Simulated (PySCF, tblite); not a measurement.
# C₅H₁₁BrO₂Si: geometry, infrared bands and NMR shifts

Wanted: the infrared bands and NMR shifts of C₅H₁₁BrO₂Si (`CC(C)(CBr)[SiH2]C(=O)O`), by calculation.

The runs use tblite 0.8.0 and PySCF 2.14.0, with density-fitted response routines of our own; the level of theory stands in each step. All values are computed, except where a source is named. Atoms count from 0, in the outputs and in this text.

## Step 1: The starting structure

20 atoms, charge 0, multiplicity 1; geometry from: force field or distance geometry start.

Bonds of the start (Å): C0–C1 1.50, C1–C2 1.48, C1–C3 1.52, C3–Br4 1.93, C1–Si5 1.85, Si5–C6 1.84, C6–O7 1.27, C6–O8 1.40, C0–H9 1.11, C0–H10 1.12, C0–H11 1.11, C2–H12 1.14, C2–H13 1.11, C2–H14 1.13, C3–H15 1.13, C3–H16 1.10, Si5–H17 1.47, Si5–H18 1.48, O8–H19 1.01.

## Step 2: Geometry optimisation with GFN2-xTB

The job: settings as JSON, then the geometry in Å.

```
{"job": {"kind": "relax", "xc": "GFN2-xTB", "basis": "xTB"}, "charge": 0, "multiplicity": 1}
C     -0.588100    -1.505400     0.082600
C     -0.652500    -0.004900    -0.009900
C     -1.767200     0.419500    -0.891100
C     -0.889700     0.634200     1.349800
Br    -0.920600     2.538500     1.038000
Si     0.914900     0.757300    -0.637500
C      2.429300     0.008700     0.080900
O      3.157100     0.594400     0.940000
O      2.773200    -1.281000    -0.349800
H     -0.805100    -1.910800    -0.929000
H     -1.410700    -1.921300     0.725700
H      0.401400    -1.873700     0.414300
H     -2.580500     0.995100    -0.341000
H     -2.282200    -0.440200    -1.377400
H     -1.424200     1.153200    -1.679800
H      0.011000     0.332900     1.969100
H     -1.807300     0.280100     1.851400
H      0.951300     0.771900    -2.104000
H      0.879200     2.164900    -0.181200
H      3.605400    -1.702700     0.045800
```

On the command line:

```bash
OMP_NUM_THREADS=1 python probes_run.py task.json out
```

The driver reads the jobs from task.json and runs them one after another.

**Question.** This job is followed by: GFN2-xTB harmonic vibrations, gas phase; GIAO PBE0/pcSseg-1 NMR shielding, non-relativistic, gas phase. Predict these results of the whole session: strongest single infrared mode (GFN2-xTB); zero-point energy (GFN2-xTB); 13C shifts against TMS (PBE0/pcSseg-1, means over atoms taken as alike); 1H shifts against TMS (PBE0/pcSseg-1, means over atoms taken as alike); 79Br shifts against HBr (PBE0/pcSseg-1); 29Si shifts against TMS (PBE0/pcSseg-1); 17O shifts against H2O (PBE0/pcSseg-1).

As calculated:

| quantity | value |
| --- | --- |
| strongest single infrared mode (GFN2-xTB) | 2252 cm⁻¹, 349 km/mol |
| zero-point energy (GFN2-xTB) | 94.4 kcal/mol |
| 13C shifts against TMS (PBE0/pcSseg-1, means over atoms taken as alike) | 186.5, 55.3, 30.5, 26.0 ppm |
| 1H shifts against TMS (PBE0/pcSseg-1, means over atoms taken as alike) | 6.87, 4.41, 3.85, 1.26 ppm |
| 79Br shifts against HBr (PBE0/pcSseg-1) | 257 ppm |
| 29Si shifts against TMS (PBE0/pcSseg-1) | -50.1 ppm |
| 17O shifts against H2O (PBE0/pcSseg-1) | 494.7, 240.3 ppm |

In words: The optimisation took 206 steps and gained 1.776 eV; among the close pairs (by a distance rule), Si5–C6 changed most, from 1.836 to 1.921 Å. All 54 modes are real, so the xTB geometry is a minimum. The strongest single mode, at 2252 cm⁻¹, moves mainly H17. GFN2-xTB is a fitted tight-binding method: band positions and strengths are rough. Its intensities can rank the bands wrongly. C3 stands next to heavy halogen, whose spin-orbit shielding this run leaves out, so the computed shift lies too far downfield, most of all for carbon beside Br or I. At PBE0/pcSseg-1: Shielding is most anisotropic at Br4 (span 1013 ppm, paramagnetic term -760 ppm). Spin-orbit coupling is left out, which matters for shieldings and couplings at and beside the heavy atoms.

Wall times with 20 atoms in the input: PBE0/pcSseg-1 NMR shielding in PySCF, 72 s, on one thread of Arm Neoverse V2. The hosts were shared with other jobs.
